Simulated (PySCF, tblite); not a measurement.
# C6H8BF3O: geometry, infrared bands and NMR shifts

Aim: predict the infrared bands and NMR shifts of C6H8BF3O (`COB[C@@H]1C[C@H]1C(F)=C(F)F`).

The runs use tblite 0.8.0 and PySCF 2.14.0, with density-fitted response routines of our own; the level of theory stands in each step. All values are computed, except where a source is named. Atoms are numbered from 0 throughout.

## Step 1: The starting structure

19 atoms, charge 0, multiplicity 1; geometry from: force field or distance geometry start.

Bonds of the start (Å): C0–O1 1.39, O1–B2 1.48, B2–C3 1.59, C3–C4 1.53, C4–C5 1.53, C5–C6 1.50, C6–F7 1.36, C6–C8 1.33, C8–F9 1.36, C8–F10 1.36, C5–C3 1.53, C0–H11 1.11, C0–H12 1.13, C0–H13 1.12, B2–H14 1.17, C3–H15 1.13, C4–H16 1.10, C4–H17 1.12, C5–H18 1.10.

## Step 2: Geometry optimisation with GFN2-xTB

What the job is given:

```
{"job": {"kind": "relax", "xc": "GFN2-xTB", "basis": "xTB"}, "charge": 0, "multiplicity": 1}
C      1.322700     2.038500    -1.372700
O      2.134100     1.323000    -0.499300
B      1.724000    -0.094500    -0.499300
C      0.673500    -0.612600     0.579000
C      0.196500    -2.052000     0.370700
C     -0.740500    -0.883500     0.066400
C     -1.819700    -0.669800     1.085800
F     -2.496800    -1.743100     1.572100
C     -2.169100     0.553400     1.481500
F     -1.542000     1.653200     0.996200
F     -3.184100     0.718800     2.375900
H      1.630000     3.100400    -1.356500
H      0.241500     2.018100    -1.042800
H      1.423600     1.679500    -2.424000
H      2.190900    -0.827000    -1.284000
H      0.784700    -0.350000     1.672300
H     -0.010000    -2.606400     1.303900
H      0.563900    -2.570100    -0.551100
H     -0.932800    -0.666500    -0.998500
```

Launch:

```sh
> OMP_NUM_THREADS=1 python probes_run.py task.json out
```

One launch serves the whole session: the jobs run in the order shown.

Output:

```text
step      E/eV     max force
  0    -989.22296    2.535
  1    -989.54590    1.294
  2    -989.70463    1.314
  3    -989.75128    0.623
  4    -989.78139    0.518
  5    -989.79712    0.391
  6    -989.82711    0.426
  7    -989.83941    0.316
  8    -989.85524    0.264
  9    -989.86779    0.263
 10    -989.88419    0.359
 11    -989.90888    0.495
 12    -989.95075    0.631
 13    -990.00046    0.795
 14    -990.06992    0.720
 15    -990.13941    0.601
 16    -990.19670    0.754
 17    -990.22672    0.820
 18    -990.27053    0.484
 19    -990.29923    0.354
 20    -990.33529    0.373
 21    -990.35182    0.372
 22    -990.37763    0.271
 23    -990.38798    0.221
 24    -990.39794    0.206
 25    -990.40587    0.248
 26    -990.41418    0.220
 27    -990.42268    0.268
 28    -990.43328    0.264
 29    -990.44586    0.301
 30    -990.45850    0.263
 31    -990.46962    0.241
 32    -990.47866    0.217
 33    -990.48837    0.229
 34    -990.49739    0.222
 35    -990.50510    0.242
 36    -990.51149    0.270
 37    -990.51717    0.199
 38    -990.52188    0.144
 39    -990.52541    0.144
 40    -990.52862    0.139
 41    -990.53250    0.149
 42    -990.53726    0.157
 43    -990.54257    0.147
 44    -990.54816    0.141
 45    -990.55416    0.172
 46    -990.56035    0.180
 47    -990.56633    0.197
 48    -990.57123    0.139
 49    -990.57602    0.157
 50    -990.58057    0.171
 51    -990.58462    0.211
 52    -990.58860    0.169
 53    -990.59321    0.163
 54    -990.59918    0.189
 55    -990.60662    0.259
 56    -990.61418    0.291
 57    -990.62076    0.231
 58    -990.62521    0.171
 59    -990.62922    0.122
 60    -990.63234    0.130
 61    -990.63486    0.121
 62    -990.63775    0.171
 63    -990.64044    0.131
 64    -990.64253    0.130
 65    -990.64400    0.122
 66    -990.64556    0.109
 67    -990.64772    0.137
 68    -990.65049    0.113
 69    -990.65307    0.088
 70    -990.65510    0.105
 71    -990.65692    0.119
 72    -990.65960    0.133
 73    -990.66308    0.109
 74    -990.66578    0.113
 75    -990.66819    0.108
 76    -990.67051    0.108
 77    -990.67305    0.114
 78    -990.67571    0.119
 79    -990.67791    0.143
 80    -990.67988    0.124
 81    -990.68169    0.122
 82    -990.68460    0.110
 83    -990.68698    0.115
 84    -990.68941    0.104
 85    -990.69118    0.092
 86    -990.69282    0.096
 87    -990.69451    0.119
 88    -990.69629    0.119
 89    -990.69798    0.091
 90    -990.69905    0.076
 91    -990.69998    0.084
 92    -990.70153    0.093
 93    -990.70359    0.111
 94    -990.70533    0.088
 95    -990.70629    0.235
 96    -990.70753    0.074
 97    -990.70862    0.077
 98    -990.71030    0.082
 99    -990.71175    0.107
100    -990.71295    0.090
101    -990.71388    0.059
102    -990.71488    0.060
103    -990.71598    0.067
104    -990.71674    0.065
105    -990.71731    0.057
106    -990.71792    0.097
107    -990.71891    0.083
108    -990.72073    0.110
109    -990.72260    0.123
110    -990.72471    0.099
111    -990.72701    0.140
112    -990.72892    0.157
113    -990.72868    0.326
114    -990.73199    0.118
115    -990.73363    0.106
116    -990.73942    0.157
117    -990.74180    0.238
118    -990.74507    0.130
119    -990.74782    0.125
120    -990.75111    0.127
121    -990.75548    0.164
122    -990.75053    0.552
123    -990.76291    0.160
124    -990.76736    0.149
125    -990.77878    0.356
126    -990.78761    0.223
127    -990.79558    0.429
128    -990.79884    0.255
129    -990.80272    0.194
130    -990.80419    0.206
131    -990.80569    0.106
132    -990.80784    0.100
133    -990.80914    0.128
134    -990.81070    0.071
135    -990.81228    0.090
136    -990.81335    0.092
137    -990.81501    0.098
138    -990.81675    0.128
139    -990.81803    0.129
140    -990.81857    0.109
141    -990.81913    0.084
142    -990.81946    0.029
143    -990.81970    0.025
144    -990.81991    0.037
145    -990.82003    0.029
146    -990.82012    0.027
147    -990.82020    0.021
148    -990.82030    0.027
149    -990.82048    0.038
150    -990.82072    0.049
151    -990.82099    0.053
152    -990.82122    0.042
153    -990.82144    0.036
154    -990.82171    0.038
155    -990.82205    0.053
156    -990.82243    0.067
157    -990.82276    0.065
158    -990.82302    0.054
159    -990.82327    0.039
160    -990.82352    0.034
161    -990.82377    0.030
162    -990.82397    0.029
163    -990.82412    0.021
164    -990.82421    0.025
165    -990.82428    0.015
166    -990.82432    0.014
167    -990.82435    0.011
168    -990.82437    0.008
```

Along the way: (not every step is listed)

```csv
step,energy from step 0 (eV),largest force (eV/Å)
0,0.0000,2.5345
1,-0.3229,1.2941
2,-0.4817,1.3137
3,-0.5283,0.6229
4,-0.5584,0.5182
5,-0.5742,0.3915
6,-0.6042,0.4262
7,-0.6165,0.3161
8,-0.6323,0.2640
23,-1.1650,0.2214
38,-1.2989,0.1444
53,-1.3703,0.1625
68,-1.4275,0.1126
83,-1.4640,0.1150
98,-1.4873,0.0824
113,-1.5057,0.3257
128,-1.5759,0.2553
143,-1.5967,0.0245
158,-1.6001,0.0539
163,-1.6012,0.0210
164,-1.6013,0.0252
165,-1.6013,0.0148
166,-1.6014,0.0144
167,-1.6014,0.0112
168,-1.6014,0.0083
```

Close pairs (by a distance rule), those that changed most:

```csv
bond,before (Å),after (Å),change (Å)
O1–B2,1.476,1.326,-0.150
C3–H15,1.130,1.084,-0.046
C4–H17,1.119,1.079,-0.041
C0–H12,1.131,1.093,-0.038
C8–F10,1.363,1.328,-0.035
C5–C6,1.500,1.467,-0.033
C4–C5,1.528,1.498,-0.030
C3–C4,1.531,1.503,-0.027
```

The final coordinates are the input of the step that follows.

## Step 3: Infrared spectrum with GFN2-xTB

What the job is given:

```
{"job": {"kind": "ir", "xc": "GFN2-xTB", "basis": "xTB"}, "charge": 0, "multiplicity": 1}
C      2.407822     2.218730    -1.583931
O      1.809875     1.410195    -0.603343
B      1.067864     0.337963    -0.843326
C      0.487860    -0.403746     0.411190
C      0.186041    -1.876414     0.402904
C     -0.953648    -0.904467     0.383852
C     -1.775567    -0.724239     1.584999
F     -1.163674    -0.912890     2.771173
C     -3.059597    -0.377675     1.591526
F     -3.759147    -0.168265     0.476327
F     -3.821017    -0.198464     2.664439
H      3.467701     2.327246    -1.344561
H      1.937779     3.204726    -1.561093
H      2.299958     1.791223    -2.584290
H      0.845027    -0.047989    -1.939703
H      0.795384    -0.014391     1.375065
H      0.358683    -2.433613     1.311034
H      0.370194    -2.433829    -0.501986
H     -1.511343    -0.784850    -0.534488
```

Output:

```text
mode    cm-1     km/mol
  1      27.1      0.19
  2      51.5      0.20
  3      86.6      0.22
  4      99.0      0.70
  5     132.8      1.29
  6     155.7      2.26
  7     164.4      0.37
  8     214.3      6.71
  9     234.5      4.82
 10     298.7      4.96
 11     331.4      4.64
 12     361.8      3.25
 13     394.7      0.94
 14     422.1     16.87
 15     474.9      0.11
 16     531.3      1.89
 17     543.5      3.26
 18     742.0     19.08
 19     793.6     55.51
 20     860.8     13.17
 21     917.9      7.41
 22     925.4      4.48
 23     969.8     11.87
 24     987.8     55.48
 25    1039.7     74.44
 26    1057.1    209.40
 27    1065.2      9.11
 28    1076.2     19.45
 29    1097.5     66.01
 30    1118.6     13.28
 31    1130.1      1.39
 32    1154.1     51.88
 33    1196.0    237.76
 34    1234.8      3.63
 35    1246.1     57.66
 36    1269.2     34.46
 37    1341.2    401.60
 38    1396.4     20.00
 39    1417.7     72.77
 40    1460.6      8.65
 41    1467.4      3.79
 42    1472.0     13.95
 43    1768.4     56.70
 44    2510.6    166.90
 45    2955.1     38.45
 46    2968.0     21.92
 47    2981.2     28.51
 48    3054.5     16.16
 49    3079.6      9.11
 50    3094.2     15.18
 51    3110.9     24.92
```

Which atoms move in the most intense modes:

```csv
cm⁻¹,km/mol,atoms
1040,74.4,"H18 12 %, C6 10 %, H15 10 %"
1057,209.4,"H14 16 %, C6 16 %, C4 11 %, H17 11 %"
1098,66.0,"H14 20 %, B2 17 %, C0 10 %, H13 10 %"
1196,237.8,"C8 70 %, F9 14 %, F10 12 %"
1246,57.7,"C6 46 %, H18 41 %"
1341,401.6,"B2 37 %, O1 27 %"
1418,72.8,"H13 22 %, H12 21 %, H11 21 %, B2 10 %"
2511,166.9,H14 93 %
```

## Step 4: Nuclear shieldings: PBE0/pcSseg-1

The job, as its differences from that of step 3:

```diff
@@ -1,2 +1,2 @@
-{"job": {"kind": "ir", "xc": "GFN2-xTB", "basis": "xTB"}, "charge": 0, "multiplicity": 1}
+{"job": {"kind": "nmr", "xc": "PBE0", "basis": "pcSseg-1"}, "charge": 0, "multiplicity": 1}
 C      2.407822     2.218730    -1.583931
```

Method: GIAO PBE0/pcSseg-1 NMR shielding, non-relativistic, gas phase.

Output:

```text
coarse grid: 16912 points
cycle   1  E = -632.0479654446  dE =  1.811e+00  |g| = 9.079e-01  |ddm| = 3.936e+00
cycle   2  E = -631.8341407513  dE =  2.138e-01  |g| = 1.434e+00  |ddm| = 1.751e+00
cycle   3  E = -632.1960400169  dE = -3.619e-01  |g| = 9.921e-02  |ddm| = 1.171e+00
cycle   4  E = -632.1973117858  dE = -1.272e-03  |g| = 6.067e-02  |ddm| = 1.171e-01
cycle   5  E = -632.1979726529  dE = -6.609e-04  |g| = 1.248e-02  |ddm| = 5.512e-02
cycle   6  E = -632.1979982681  dE = -2.562e-05  |g| = 3.934e-03  |ddm| = 1.149e-02
cycle   7  E = -632.1980012995  dE = -3.031e-06  |g| = 9.081e-04  |ddm| = 4.084e-03
final grid: 167456 points
cycle   8  E = -632.2917428225  dE = -6.231e-05  |g| = 1.237e-02  |ddm| = 3.669e-02
cycle   9  E = -632.2917071380  dE =  3.568e-05  |g| = 1.886e-02  |ddm| = 2.211e-02
cycle  10  E = -632.2917736863  dE = -6.655e-05  |g| = 1.711e-03  |ddm| = 1.353e-02
cycle  11  E = -632.2917743248  dE = -6.385e-07  |g| = 3.648e-04  |ddm| = 1.700e-03
cycle  12  E = -632.2917743481  dE = -2.331e-08  |g| = 1.414e-04  |ddm| = 3.550e-04
cycle  13  E = -632.2917743514  dE = -3.294e-09  |g| = 4.702e-05  |ddm| = 1.391e-04
cycle  14  E = -632.2917743519  dE = -4.766e-10  |g| = 1.040e-05  |ddm| = 4.699e-05
converged SCF energy = -632.2917743519

GIAO shielding tensors (ppm)
atom      isotropic    diamagn.    paramagn.     s11        s22        s33       span
  0 C      124.110     240.449    -116.340     90.001     98.993    183.335     93.334
  1 O      152.520     397.245    -244.726    -51.887    157.405    352.041    403.928
  2 B       53.948     195.288    -141.341     21.146     55.338     85.359     64.213
  3 C      171.069     252.642     -81.573    127.714    173.383    212.110     84.396
  4 C      176.352     255.403     -79.051    152.835    177.343    198.878     46.043
  5 C      171.913     252.880     -80.967    140.410    164.670    210.658     70.248
  6 C       48.168     248.982    -200.813     10.018     48.950     85.538     75.520
  7 F      377.915     473.803     -95.888    318.548    374.436    440.761    122.213
  8 C       18.969     251.361    -232.392    -42.033     42.985     55.955     97.989
  9 F      306.126     476.528    -170.403    256.537    308.536    353.305     96.768
 10 F      276.288     466.917    -190.629    251.165    283.882    293.816     42.652
 11 H       27.338      26.084       1.254     23.580     25.259     33.175      9.595
 12 H       27.364      27.412      -0.048     23.590     25.314     33.189      9.600
 13 H       27.636      27.308       0.328     24.860     25.913     32.135      7.275
 14 H       27.046      32.942      -5.896     24.586     25.817     30.735      6.148
 15 H       30.958      34.149      -3.191     24.190     30.930     37.753     13.563
 16 H       30.534      32.014      -1.480     24.552     28.320     38.730     14.178
 17 H       30.793      32.564      -1.771     25.202     26.737     40.440     15.238
 18 H       30.089      34.217      -4.128     22.793     29.304     38.169     15.376
```

It took 91 s on 1 thread of Arm Neoverse N1, shared host; peak memory 1.1 GiB.

The references, computed at this level on geometries of the same kind, shield at (ppm): ¹H TMS 31.72, ¹³C TMS 186.9, ¹⁹F CFCl3 170.9, ¹⁷O H2O 336.1, ¹¹B BF3·OEt2 100.1. Their shielding less the atom's gives the shift. The references are single molecules in the gas phase, so shifts against H2O, NH3, PH3, H3PO4 or CFCl3 are not on the usual liquid scales and can be off by tens of ppm. Atoms listed in one row are averaged.

```csv
atoms,environment,σ (ppm),δ (ppm),δ scaled to CDCl3
C8,fully substituted alkene carbon,19.0,168.0,162.0
C6,fully substituted alkene carbon,48.2,138.8,133.5
C0,methyl carbon bonded to O,124.1,62.8,59.4
C3,three-membered-ring carbon,171.1,15.9,13.6
C5,three-membered-ring carbon,171.9,15.0,12.7
C4,three-membered-ring carbon,176.4,10.6,8.4
H14,"hydrogen on a boron bonded to C, O",27.05,4.67,–
"H11, H12, H13",hydrogen on a methyl carbon bonded to O,27.45,4.27,4.13
H18,hydrogen on a three-membered-ring carbon,30.09,1.63,1.64
H16,hydrogen on a three-membered-ring carbon,30.53,1.18,1.22
H17,hydrogen on a three-membered-ring carbon,30.79,0.92,0.98
H15,hydrogen on a three-membered-ring carbon,30.96,0.76,0.82
O1,"oxygen bonded to C, B",152.5,183.6,–
B2,"boron bonded to C, O, H",53.9,46.1,–
F10,vinylic fluorine,276.3,-105.3,–
F9,vinylic fluorine,306.1,-135.2,–
F7,vinylic fluorine,377.9,-207.0,–
```

The scaled column applies a straight-line fit of computed shieldings to shifts measured in CDCl3, and one for carbons that bear F (root-mean-square error 0.16 ppm for H, 1.9 ppm for C).

The run also stored atomic charges by several schemes (e):

```csv
atoms,Mulliken,IAO,Hirshfeld,ESP fit
C0,-0.02,-0.20,-0.02,-0.08
O1,-0.46,-0.35,-0.15,-0.40
B2,0.48,0.25,0.18,0.58
C3,-0.38,-0.27,-0.12,-0.34
C4,-0.12,-0.27,-0.08,-0.33
C5,-0.31,-0.14,-0.05,-0.05
C6,0.22,0.20,0.05,-0.07
F7,-0.27,-0.26,-0.07,-0.10
C8,0.55,0.49,0.13,0.35
F9,-0.25,-0.25,-0.07,-0.16
F10,-0.24,-0.24,-0.07,-0.14
```

Mayer bond orders: C0–O1 0.88, O1–B2 1.30, B2–C3 0.94, C3–C4 0.93, C4–C5 0.95, C5–C6 0.97, C6–F7 0.94, C6–C8 1.73, C8–F9 1.00, C8–F10 1.00, C5–C3 0.87.

Ring of atoms C3, C4, C5: NICS(0) -43.6, NICS(1) -8.1, NICS(1)zz -23.8 ppm (means of both faces).

In rings of three or four atoms NICS is ruled by the nearby σ bonds, so it says little on aromaticity.

The fields below are evaluated on a grid from the run's orbitals.

Frontier orbitals at PBE0/pcSseg-1, with the share of their density that lies nearest to each atom:

```csv
orbital,energy (eV),lies on
HOMO,-6.77,"C6, C8 about 26 % each; F7, F9, F10 about 7 % each; C3, C5 about 7 % each"
LUMO,-0.19,B2 40 %; O1 13 %; H14 12 %
```

ELF in a plane through or near 7 of the atoms.

Ten even steps from ' ' (0.00) to '@' (1.00):
```
                                                        
                                                        
                                                        
                                            ..          
          **@@%%--                        ==++::        
        --@@@@@@**                ----::::##%%##::      
        ::@@@@@@==  ..            ++##**==##==%%==      
        ..**%%%%--++**::        ..##@@%%::######==      
      ..==**::::##%%%%--....::..::####%%**------..      
      ++%%@@##++%%--%%--++******++##++--**..            
      ==%%%%**::**%%##--%%----##++##==++==..            
        ----..  --**==**%%::..==--::....                
                ..::..==**##%%++--..                    
                      ..::**##**@@%%==                  
                        ..--==%%@@@@%%                  
                            ..##@@@@%%                  
                              ::**##--                  
                                                        
                                                        
                                                        
```
The map spans 13.8 Å across and 9.8 Å up, centred on the molecule. Atoms in the plane (x, y in Å): C0 (-3.6, 0.7), O1 (-2.3, 0.3), C3 (0.0, -0.6), C6 (2.4, 0.3), F10 (4.2, 1.8), H12 (-3.7, 1.8), H16 (1.4, -2.3).

log10 of the density (e/Å³) in the same plane.

Ten even steps from '0' (-4.0) to '9' (1.9):
```
0000000000000000000000000000
0000000000000000000000000000
0000000000000000000000000000
0000122210000000011223332000
0001234331000000123345543100
0002355543211012234557764200
0012456654332222345668975200
0013467665543333456777764200
0023567777654444567766554100
0024567679766666678765432000
0023566667766776667654321000
0012344455566876655543210000
0001233344455676654432100000
0000011122344567764321000000
0000000011233556765310000000
0000000000122345554210000000
0000000000012234443100000000
0000000000000122221000000000
0000000000000001110000000000
0000000000000000000000000000
```
The map spans 13.8 Å across and 9.8 Å up, centred on the molecule. Atoms in the plane (x, y in Å): C0 (-3.6, 0.7), O1 (-2.3, 0.3), C3 (0.0, -0.6), C6 (2.4, 0.3), F10 (4.2, 1.8), H12 (-3.7, 1.8), H16 (1.4, -2.3).

On the surface of density 0.002 e/bohr³ the electrostatic potential runs from -0.97 V near O1 to 0.97 V near H11.

## Step 5: Outcome

| quantity | value |
| --- | --- |
| strongest single infrared mode (GFN2-xTB) | 1341 cm⁻¹, 402 km/mol |
| zero-point energy (GFN2-xTB) | 83.6 kcal/mol |
| ¹³C shifts against TMS (PBE0/pcSseg-1) | 168.0, 138.8, 62.8, 15.9, 15.0, 10.6 ppm |
| ¹H shifts against TMS (PBE0/pcSseg-1, means over atoms taken as alike) | 4.67, 4.27, 1.63, 1.18, 0.92, 0.76 ppm |
| ¹⁷O shifts against H2O (PBE0/pcSseg-1) | 183.6 ppm |
| ¹¹B shifts against BF3·OEt2 (PBE0/pcSseg-1) | 46.1 ppm |
| ¹⁹F shifts against CFCl3 (PBE0/pcSseg-1) | -105.3, -135.2, -207.0 ppm |
| surface potential, least and greatest | -0.97 V and 0.97 V |

What this shows: Relaxing lowered the energy by 1.601 eV in 168 steps; the close pair that moved most is O1–B2, from 1.476 to 1.326 Å. All 51 modes are real, so the xTB geometry is a minimum. Unscaled tight-binding wavenumbers are off by several per cent, some by more. Its intensities can rank the bands wrongly. At PBE0/pcSseg-1: The largest span, 404 ppm, is at O1, where the paramagnetic term is -245 ppm.
